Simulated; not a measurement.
# Be2TeO (ordered alloy on zincblende lattice): maximally localised Wannier functions

Where do the localised orbitals of Be2TeO (ordered alloy on zincblende lattice) sit, how far are they spread, and how do the settings change that? The runs, in order: PBE, anion s p, 6×6×6; PBE, anion s p, 4×4×4; PBE, anion s p, 8×8×8; PBE, anion p, 6×6×6; PBE, cation s and anion p, disentangled, 6×6×6; r2SCAN, anion s p, 6×6×6; r2SCAN, anion p, 6×6×6; r2SCAN, cation s and anion p, disentangled, 6×6×6 (level, trial orbitals, Wannier mesh).

Method: plane waves, PAW.

**1. The system as given**

It takes space group R3m (No. 160, trigonal). Conventional cell: a = 3.485 Å, b = 3.485 Å, c = 16.678 Å, α = 90.00°, β = 90.00°, γ = 120.00°. Around O (site symmetry 3m) lie 4 Be at 1.58 to 2.05 Å. Te (site symmetry 3m) is surrounded by 4 Be at 2.32 to 2.41 Å. Be (site symmetry 3m) has 3 O at 2.05 Å and 1 Te at 2.41 Å in its first shell of neighbours. Be (site symmetry 3m) is surrounded by 1 O at 1.58 Å and 3 Te at 2.32 Å.

As a file:

```xyz
4
Lattice="1.7423 1.0059 5.5594 -1.7423 1.0059 5.5594 0.0000 -2.0118 5.5594" Properties=species:S:1:pos:R:3 pbc="T T T"
O     0.0000    0.0000    0.0693
Te    0.0000    0.0000    8.3609
Be    0.0000    0.0000   10.7707
Be    0.0000    0.0000    1.6469
```

Cell and atoms come from an earlier r2SCAN relaxation. No run includes spin-orbit coupling, which matters for Te.

**2. PBE, anion s p, 6×6×6**

input.yaml reads:

```yaml
crystal:
  lattice:
    - [1.7423107736, 1.0059235942, 5.5594091154]
    - [-1.7423107736, 1.0059235942, 5.5594091154]
    - [0.0, -2.0118471883, 5.5594091154]
  atoms:
    - { symbol: O, position: [0.0041524289, 0.0041524289, 0.0041524289] }
    - { symbol: Te, position: [0.5013081367, 0.5013081367, 0.5013081367] }
    - { symbol: Be, position: [0.6457951612, 0.6457951612, 0.6457951612] }
    - { symbol: Be, position: [0.0987442733, 0.0987442733, 0.0987442733] }
kpoints:
  mp_grid: { grid: [6, 6, 6] }
  band_path:
    path:
      - [[0.0, 0.0, 0.0], [-0.5, -0.5, -0.5], [-0.5, -0.1884930340373, -0.8115069659627]]
      - [[-0.1884930340373, 0.1884930340373, -0.5], [2.473685193233e-16, 7.067103701977e-17, -0.5], [0.0, 0.0, 0.0], [3.226439458322e-16, 0.3442465170187, -0.3442465170187]]
      - [[-0.3442465170187, 3.243865817082e-17, -0.6557534829813], [-0.5, -7.923250632944e-17, -0.5], [0.0, 0.0, 0.0]]
    npoints: 10
hamiltonian:
  xc: pbe
scf:
  occupations: { method: fermi_dirac, width: 0.02 }
  n_extra_bands: 6
output:
  forces: false
  stress: false
  eigenvalues: true
  wannier:
    kmesh: [6, 6, 6]
    projections:
      - { species: O, l: s, shell: 2 }
      - { species: O, l: p, shell: 2 }
      - { species: Te, l: s, shell: 5 }
      - { species: Te, l: p, shell: 5 }
    minimise: true
    write_hr: true
    conv_tol: 1.0e-08
    max_iter: 3000
  write_density: true
  write_potential: true
  elf: true
  volumetric_format: npy
```

Run with:

```
> dft run input.yaml --threads 4 --pin off --max-ram 3686MiB --backend cpu --events-out ev --progress --plain --runs-dir out
```

Log:

```text
Warning: RAYON_NUM_THREADS=4 ignored (pool sized by the plan → 4); use --threads N
basis.fft_grid_basis auto: the FFT boxes are laid along the combinations [[1, -1, 0], [0, 1, 0], [0, -1, 1]] of the cell's own vectors, 3.485, 5.912 and 3.485 Å long. The dense box has 24×40×24 points. Along the cell's own vectors, as sized, it would have 40×40×40, 2.78 times as many. Of the 6 symmetry operations that the crystal satisfies within crystal.symmetry.tolerance (time reversal apart; of a slab, those that keep its plane) the dense box along the cell's own vectors carries 6, and the one as laid loses 4 of those. basis.fft_grid_basis: typed keeps the cell's own vectors: state it where this run's energies or levels are differenced outside the engine with another run's, or held beside a run that keeps those vectors. Those combinations have planes normal to reciprocal vector 3, as the cell's own vectors have. Each planar average written beside output.write_density, output.write_potential has a row for each plane of the box: 24. The volumetric files lie along those combinations, not along the cell's own vectors: a cube or XSF file states them, and fields.json those of NumPy files.
scf.n_extra_bands = 6 over 13 filled bands (N_el = 26.0): the run solves 19 bands
Engine: dft, aarch64-unknown-linux-gnu
Pseudopotentials: kind: paw
Pseudopotential: O, paw, valence charge 6, recommended cutoff 420 eV (normal), O.paw
Pseudopotential: Te, paw, valence charge 16, recommended cutoff 420 eV (normal), Te.paw
Pseudopotential: Be, paw, valence charge 2, recommended cutoff 420 eV (normal), Be.paw
Functional definition: PBE
  parameter kappa = 0.804
  parameter beta = 0.06672455060314922
  exchange = pbe_x(kappa = kappa, mu = beta*pi^2/3)
  correlation = pbe_c(beta = beta)
Crystal: 4 atoms, lattice volume = 58.462 Å³
Basis set: ecut = 420 eV, 1129 PW (Γ), FFT grids on a1−a2, a2, −a2+a3
Bands: 19, of which v1, the nominal top of the filled ones, is band 13 counted from 1 (12 counted from 0)
Symmetry: 6 space group operations
Space group: R3m (ITA 160), of the structure as read, at distance tolerance 3.9e-5 Å
k-points: 32 of 216 (time reversal used)
Non-local potential: O, projectors of the file, l = 0: 2, l = 1: 2, l = 2: 1
Non-local potential: Te, projectors of the file, l = 0: 2, l = 1: 2, l = 2: 2, l = 3: 2
Non-local potential: Be, projectors of the file, l = 0: 2, l = 1: 2, l = 2: 1
PAW form: soft (Blöchl's): semilocal exchange-correlation on the pseudo side does not see the compensation charge
PAW one-centre angular grid: O, 110 points (default); XC on 64 Gauss nodes
PAW one-centre angular grid: Te, 590 points (default); XC on 64 Gauss nodes
PAW one-centre angular grid: Be, 110 points (default); XC on 64 Gauss nodes
Initial density: superposition of atomic densities (neutral atoms: chi_scale 0, normalization atom), corrected by the library's trained network
Initial wavefunctions: pseudopotential atomic-orbital guess
Functional: x = pbe(κ = 0.804, μ = 0.2195149727645171), c = pbe(β = 0.06672455060314922)
SCF iter   1: F=—  HF=-7733.534561 eV  |F-HF|=—  |Δ(HF+E_count)|=         —  Δρ=2.55e-3  dr2=6.30e-3  ethr=1.77e-3  ⟨swp⟩=6.2  Hψ=3510  notcnv=0
preconditioner: auto → Kerker (q_TF=auto, 2.384 Å⁻¹)  [metal: Δε(μ)=0.026 eV  Ē_g=10.332 eV  σ=0.020 eV  W_gap=0.31  n_scr=16 (ndim 8)  ℏωp=18.2 eV  f_vac=0.000  D(μ)=1.03/eV (n_scr^D=2)]
SCF iter   2: F=—  HF=-7733.534052 eV  |F-HF|=—  |Δ(HF+E_count)|=   5.09e-4  Δρ=1.37e-3  dr2=2.18e-3  ethr=2.42e-5  ⟨swp⟩=2.9  Hψ=1427  notcnv=0  defer=38
preconditioner: auto → none  [insulator: Δε(μ)=0.074 eV  Ē_g=10.325 eV  σ=0.020 eV  W_gap=0.51  n_scr=16 (ndim 8)  ℏωp=18.2 eV  f_vac=0.000  D(μ)=1.03/eV (n_scr^D=2)  ε∞_Penn≈4.1]
SCF iter   3: F=—  HF=-7733.534423 eV  |F-HF|=—  |Δ(HF+E_count)|=   3.71e-4  Δρ=1.69e-3  dr2=2.05e-3  ethr=8.37e-6  ⟨swp⟩=2.9  Hψ=1128  notcnv=0  defer=38
SCF iter   4: F=—  HF=-7733.534012 eV  |F-HF|=—  |Δ(HF+E_count)|=   4.11e-4  Δρ=3.66e-4  dr2=8.54e-5  ethr=7.87e-6  ⟨swp⟩=2.0  Hψ=864  notcnv=0  defer=38
SCF iter   5: F=—  HF=-7733.534043 eV  |F-HF|=—  |Δ(HF+E_count)|=   3.05e-5  Δρ=8.72e-5  dr2=3.92e-6  ethr=3.28e-7  ⟨swp⟩=2.0  Hψ=790  notcnv=0  defer=38
SCF iter   6: F=—  HF=-7733.534045 eV  |F-HF|=—  |Δ(HF+E_count)|=   2.07e-6  Δρ=2.28e-5  dr2=6.87e-7  ethr=1.51e-8  ⟨swp⟩=2.0  Hψ=986  notcnv=0  defer=38
SCF iter   7: F=-7733.534045 eV  HF=-7733.534045 eV  |F-HF|=3.33e-8  |Δ(HF+E_count)|=   4.89e-8  Δρ=6.96e-6  dr2=5.63e-8  ethr=3.85e-10  ⟨swp⟩=5.1  Hψ=2279  notcnv=0
SCF 1 converged in 7 iterations: F = -7733.534045 eV  dr2 = 5.63e-8
NSCF: frozen V_eff on 73 k-points
NSCF: frozen V_eff on 34 k-points
the Wannier pass solved 34 of the 216 points of its mesh, and has the states at the others by symmetry: states obtained by the crystal's operations at points that were solved too leave a residual of 3.20e-13 eV (read by the count's bands and the next), within 5.56e-6 eV
NSCF: frozen V_eff on 34 k-points
the Wannier pass solved 34 of the 216 points of its mesh, and has the states at the others by symmetry: states obtained by the crystal's operations at points that were solved too leave a residual of 5.66e-13 eV (read by the count's bands and the next), within 5.56e-6 eV
SCF converged after 7 iterations
Free energy (F): -7733.534045 eV
Harris-Foulkes:  -7733.534045 eV  (|F-HF|=3.33e-8)
Internal energy: -7733.532847 eV  (E = F + TS)
E sigma→0 (E₀):  -7733.533446 eV
Entropy (-TS):   -0.001198 eV (-0.299 meV/atom)
Fermi energy:    9.238401 eV
--- Per-component energies (eV) ---
  E_band       = -258.424898
  E_kinetic    = 393.944983
  E_local      = -1741.689044  (includes V_loc(G=0)·N_el)
  E_nonlocal   = -252.957826
  E_hartree    = 1000.106317
  E_xc         = -236.851737
  E_vxc        = -239.021680  (∫ρ·V_xc dr)
  E_paw        = -4939.578584  (= ΣΔE_a)
  E_vpaw       = -418.921012  (= ΣTr[D̂ρ^β])
  E_aug_tail   = 0.002243  (compensation charges beyond the density's cutoff)
  E_ewald      = -1956.509198
  E_smearing   = -0.001198  (= −TS)
  E_closure    = 0.000000  (closes the sum)
  Σ components = -7733.534045   (vs F -7733.534045, Δ=0.00e0)
--- Band table (eV; the first three rows and the last of 32) ---
  k-point 0: bands = ["-28.0760", "-28.0574", "-28.0574", "-28.0289", "-28.0289", "-10.9900", "-4.6474", "1.3492", "4.0924", "4.0924", "5.6783", "8.2758", "9.4722", "9.4722", "13.6910", "13.6910", "14.0948", "14.3189", "14.3189"]
  k-point 1: bands = ["-28.0729", "-28.0593", "-28.0572", "-28.0291", "-28.0235", "-10.9278", "-4.3086", "1.6585", "3.4470", "3.9343", "5.5088", "7.1026", "8.6087", "9.1607", "13.0940", "13.2835", "14.2295", "15.1697", "15.3786"]
  k-point 2: bands = ["-28.0688", "-28.0623", "-28.0574", "-28.0284", "-28.0119", "-10.7997", "-3.4133", "2.2749", "2.6737", "3.6457", "3.9159", "5.1418", "7.4931", "10.4732", "12.1282", "12.6150", "14.5940", "14.7539", "16.3288"]
  k-point 31: bands = ["-28.0760", "-28.0574", "-28.0574", "-28.0289", "-28.0289", "-10.9787", "-4.7871", "2.8653", "3.3504", "4.1084", "4.1084", "9.2537", "9.2537", "10.2963", "12.5643", "13.8836", "13.8836", "14.7382", "15.1135"]
Wannier search: line search 1 of at most 3000: gauge-dependent spread (as the search counts it) 3.9419299 Å², largest recent change 5.1e-1 Å² and fall left 6.8e-3 Å² against conv_tol 1.0e-8 Å², 0 stops escaped
```

It took 4.2 s on 4 threads of Arm Neoverse V1, shared host; peak memory 0.42 GiB.

wannier.win names the bands that the functions span: 6-7, combinations of 8-14 (counted from 1; 13 are filled by count, though the bands overlap). Combinations are drawn from entangled bands, so such a model needn't follow any one band.

The head of wannier.spreads.toml:

```toml
omega_i_ang2 = 8.992839369955732
omega_d_ang2 = 0.0019649254648900034
omega_od_ang2 = 1.2682033395640024
omega_total_ang2 = 10.263007634984625
least_projectability = 0.8428730351174087
b_vectors_match_mmn = true
n_iter = 32
converged = true
rejected_fitted_steps = 0
```

The functions (centres in Å, on-site energies from the highest level of the last filled band):

```
n       x       y       z  spread (Å²)  on-site (eV)  nearest atoms  distance (Å)
1   0.332   0.192  -0.020        0.802        -9.634             O1          0.39
2   0.000   0.000   0.460        0.701       -10.209             O1          0.39
3  -0.332   0.192  -0.020        0.802        -9.634             O1          0.39
4   0.000  -0.383  -0.020        0.802        -9.634             O1          0.39
5  -0.635   0.366   8.020        1.801        -6.226            Te2          0.81
6   0.000   0.000   9.156        1.752        -6.954            Te2          0.80
7   0.635   0.366   8.020        1.801        -6.226            Te2          0.81
8   0.000  -0.733   8.020        1.801        -6.226            Te2          0.81
```

The largest hoppings ⟨m, 0|H|n, R⟩, one of each Hermitian pair (signs follow the phases of the functions):

```
m  n       R  distance (Å)  t (eV)
1  2   0 0 0          0.61  -3.626
2  4   0 0 0          0.61   3.626
2  3   0 0 0          0.61   3.626
1  4   0 0 0          0.66   3.340
1  3   0 0 0          0.66   3.340
3  4   0 0 0          0.66  -3.340
5  8   0 0 0          1.27   2.161
7  8   0 0 0          1.27   2.161
5  7   0 0 0          1.27  -2.161
5  6   0 0 0          1.35  -1.928
6  8   0 0 0          1.35   1.928
6  7   0 0 0          1.35  -1.928
7  8  1 0 -1          2.22   1.078
7  5  1 -1 0          2.22  -1.078
```

Interpolated bands at the corners of the path, eV from the highest level of the last filled band:

```
point      e1      e2     e3     e4     e5     e6     e7     e8
    Γ  -20.46  -14.12  -8.12  -5.38  -5.38  -3.79   0.00   0.00
    T  -20.45  -14.26  -6.61  -6.12  -5.36  -5.36  -0.22  -0.22
  H_2  -20.18  -11.82  -7.55  -7.18  -6.49  -5.72  -5.07  -3.70
  H_0  -20.18  -11.82  -7.55  -7.18  -6.49  -5.72  -5.07  -3.70
    L  -20.21  -12.21  -7.51  -6.99  -6.26  -5.96  -4.80  -2.40
    Γ  -20.46  -14.12  -8.12  -5.38  -5.38  -3.79   0.00   0.00
  S_0  -20.17  -11.80  -7.54  -6.99  -6.72  -5.72  -5.11  -3.76
  S_2  -20.17  -11.80  -7.54  -6.99  -6.72  -5.72  -5.11  -3.76
    F  -20.20  -12.11  -8.20  -7.38  -6.05  -5.72  -3.35  -2.08
    Γ  -20.46  -14.12  -8.12  -5.38  -5.38  -3.79   0.00   0.00
```

Along the path each interpolated band stays within 0.00, 0.01, 0.01, 0.01, 0.03, 0.03, 0.11, 0.06 eV of the nearest computed level, from the lowest band up.

The maps below are laid out on this run's own conventional cell (a, b, c = 3.485, 3.485, 16.678 Å).

Density in a lattice plane of the grid's cell (edges 3.48 and 16.68 Å, at 0.000 of the third edge), which holds O and Te and Be.

Values in e/Å³, 12 rows by 6 columns:
```
 0.05  0.05  0.09  0.12  0.09  0.05
 0.08  0.15  0.42  0.65  0.42  0.15
 0.05  0.07  0.14  0.19  0.14  0.07
 0.08  0.14  0.20  0.27  0.20  0.14
 0.43  0.27  0.09  0.04  0.09  0.27
17.55  4.34  0.43  0.18  0.43  4.34
 0.19  0.17  0.14  0.12  0.14  0.17
 0.02  0.05  0.20  0.40  0.20  0.05
 0.02  0.04  0.09  0.13  0.09  0.04
 0.16  0.23  0.42  0.56  0.42  0.23
 0.18  0.21  0.14  0.11  0.14  0.21
 7.57  2.02  0.20  0.08  0.20  2.02
```
Columns run along the first of these edges and rows up along the second, over one cell in 6 and 12 even steps from the bottom left corner. Atoms in the plane (fractional): O at (0.00, 0.00), Te at (1.00, 0.50), Be at (1.00, 0.65), Be at (0.00, 0.10).

ELF in the same plane.

Values, 12 rows by 6 columns:
```
0.03 0.04 0.23 0.52 0.23 0.04
0.06 0.29 0.61 0.58 0.61 0.29
0.05 0.11 0.30 0.40 0.30 0.11
0.01 0.24 0.48 0.53 0.48 0.24
0.90 0.81 0.23 0.03 0.23 0.81
0.33 0.20 0.60 0.28 0.60 0.20
0.44 0.45 0.29 0.17 0.29 0.45
0.02 0.07 0.48 0.75 0.48 0.07
0.02 0.06 0.23 0.33 0.23 0.06
0.20 0.48 0.61 0.51 0.61 0.48
0.02 0.11 0.29 0.29 0.29 0.11
0.28 0.82 0.49 0.12 0.49 0.82
```
Columns run along the first of these edges and rows up along the second, over one cell in 6 and 12 even steps from the bottom left corner. Atoms in the plane (fractional): O at (0.00, 0.00), Te at (1.00, 0.50), Be at (1.00, 0.65), Be at (0.00, 0.10).

Both are smooth fields of the valence electrons: close to the nuclei they are not physical.

Outside the cores ELF peaks at 0.91 on the Be–Te line, 0.9 Å from Be; 0.88 on the O–Be line, 0.8 Å from O; 0.85 in the shell around O, 0.6 Å from O.

**3. PBE, anion s p, 4×4×4**

Edit input.yaml of step 2 so:

```diff
@@ -28,3 +28,3 @@
   wannier:
-    kmesh: [6, 6, 6]
+    kmesh: [4, 4, 4]
     projections:
```

Run with:

```
> dft run input.yaml --threads 4 --pin off --max-ram 3686MiB --backend cpu --events-out ev --progress --plain --runs-dir out
```

Log (excerpt; [...] marks lines left out):

```text
Warning: RAYON_NUM_THREADS=4 ignored (pool sized by the plan → 4); use --threads N
[...]
scf.n_extra_bands = 6 over 13 filled bands (N_el = 26.0): the run solves 19 bands
[...]
Pseudopotentials: kind: paw
Pseudopotential: O, paw, valence charge 6, recommended cutoff 420 eV (normal), O.paw
Pseudopotential: Te, paw, valence charge 16, recommended cutoff 420 eV (normal), Te.paw
Pseudopotential: Be, paw, valence charge 2, recommended cutoff 420 eV (normal), Be.paw
[...]
Entropy (-TS):   -0.001198 eV (-0.299 meV/atom)
Fermi energy:    9.238401 eV
[...]
--- Band table (eV; the first three rows and the last of 32) ---
  k-point 0: bands = ["-28.0760", "-28.0574", "-28.0574", "-28.0289", "-28.0289", "-10.9900", "-4.6474", "1.3492", "4.0924", "4.0924", "5.6783", "8.2758", "9.4722", "9.4722", "13.6910", "13.6910", "14.0948", "14.3189", "14.3189"]
[...]
Wannier search: line search 1 of at most 3000: gauge-dependent spread (as the search counts it) 3.7630466 Å², largest recent change 4.0e-1 Å² and fall left 1.4e-2 Å² against conv_tol 1.0e-8 Å², 0 stops escaped
```

It took 3 s on 4 threads of Arm Neoverse V1, shared host; peak memory 0.36 GiB.

wannier.win names the bands that the functions span: 6-7, combinations of 8-14 (counted from 1; 13 are filled by count, though the bands overlap). Combinations are drawn from entangled bands, so such a model needn't follow any one band.

The head of wannier.spreads.toml:

```toml
omega_i_ang2 = 8.24296555643653
omega_d_ang2 = 0.001993687785460364
omega_od_ang2 = 1.2617061191193528
omega_total_ang2 = 9.506665363341344
least_projectability = 0.876938939057212
b_vectors_match_mmn = true
n_iter = 31
converged = true
rejected_fitted_steps = 0
```

The functions (centres in Å, on-site energies from the highest level of the last filled band):

```
n       x       y       z  spread (Å²)  on-site (eV)  nearest atoms  distance (Å)
1   0.332   0.192  -0.021        0.772        -9.610             O1          0.39
2   0.000   0.000   0.462        0.680       -10.279             O1          0.39
3  -0.332   0.192  -0.021        0.772        -9.610             O1          0.39
4   0.000  -0.384  -0.021        0.772        -9.610             O1          0.39
5  -0.643   0.371   8.020        1.614        -6.202            Te2          0.82
6   0.000   0.000   9.164        1.669        -6.972            Te2          0.80
7   0.643   0.371   8.020        1.614        -6.202            Te2          0.82
8   0.000  -0.742   8.020        1.614        -6.202            Te2          0.82
```

Along the path each interpolated band stays within 0.00, 0.04, 0.05, 0.04, 0.08, 0.09, 0.26, 0.23 eV of the nearest computed level, from the lowest band up.

**4. PBE, anion s p, 8×8×8**

Edit input.yaml of step 3 so:

```diff
@@ -28,3 +28,3 @@
   wannier:
-    kmesh: [4, 4, 4]
+    kmesh: [8, 8, 8]
     projections:
@@ -38,5 +38 @@
     max_iter: 3000
-  write_density: true
-  write_potential: true
-  elf: true
-  volumetric_format: npy
```

Run with:

```
> dft run input.yaml --threads 4 --pin off --max-ram 3686MiB --backend cpu --events-out ev --progress --plain --runs-dir out
```

Log (excerpt; [...] marks lines left out):

```text
Warning: RAYON_NUM_THREADS=4 ignored (pool sized by the plan → 4); use --threads N
[...]
scf.n_extra_bands = 6 over 13 filled bands (N_el = 26.0): the run solves 19 bands
[...]
Pseudopotentials: kind: paw
Pseudopotential: O, paw, valence charge 6, recommended cutoff 420 eV (normal), O.paw
Pseudopotential: Te, paw, valence charge 16, recommended cutoff 420 eV (normal), Te.paw
Pseudopotential: Be, paw, valence charge 2, recommended cutoff 420 eV (normal), Be.paw
[...]
Entropy (-TS):   -0.001198 eV (-0.300 meV/atom)
Fermi energy:    9.238402 eV
[...]
--- Band table (eV; the first three rows and the last of 32) ---
  k-point 0: bands = ["-28.0760", "-28.0574", "-28.0574", "-28.0289", "-28.0289", "-10.9900", "-4.6474", "1.3492", "4.0925", "4.0925", "5.6783", "8.2758", "9.4722", "9.4722", "13.6910", "13.6910", "14.0948", "14.3189", "14.3189"]
[...]
Wannier search: line search 1 of at most 3000: gauge-dependent spread (as the search counts it) 4.0045690 Å², largest recent change 5.7e-1 Å² and fall left 3.9e-3 Å² against conv_tol 1.0e-8 Å², 0 stops escaped
```

Wall time 6 s (4 threads of Arm Neoverse V1, shared host); peak memory 0.61 GiB.

wannier.win names the bands that the functions span: 6-7, combinations of 8-14 (counted from 1; 13 are filled by count, though the bands overlap). Combinations are drawn from entangled bands, so such a model needn't follow any one band.

The head of wannier.spreads.toml:

```toml
omega_i_ang2 = 9.37220446778872
omega_d_ang2 = 0.0020689960025738322
omega_od_ang2 = 1.2568584742887134
omega_total_ang2 = 10.631131938080006
least_projectability = 0.8290938774922361
b_vectors_match_mmn = true
n_iter = 30
converged = true
rejected_fitted_steps = 0
```

The functions (centres in Å, on-site energies from the highest level of the last filled band):

```
n       x       y       z  spread (Å²)  on-site (eV)  nearest atoms  distance (Å)
1   0.331   0.191  -0.019        0.813        -9.642             O1          0.39
2   0.000   0.000   0.459        0.709       -10.185             O1          0.39
3  -0.331   0.191  -0.019        0.813        -9.642             O1          0.39
4   0.000  -0.383  -0.019        0.813        -9.642             O1          0.39
5  -0.631   0.364   8.021        1.900        -6.230            Te2          0.80
6   0.000   0.000   9.154        1.783        -6.947            Te2          0.79
7   0.631   0.364   8.021        1.900        -6.230            Te2          0.80
8   0.000  -0.729   8.021        1.900        -6.230            Te2          0.80
```

Along the path each interpolated band stays within 0.00, 0.00, 0.01, 0.01, 0.01, 0.02, 0.04, 0.02 eV of the nearest computed level, from the lowest band up.

[end of part 1 of 4]
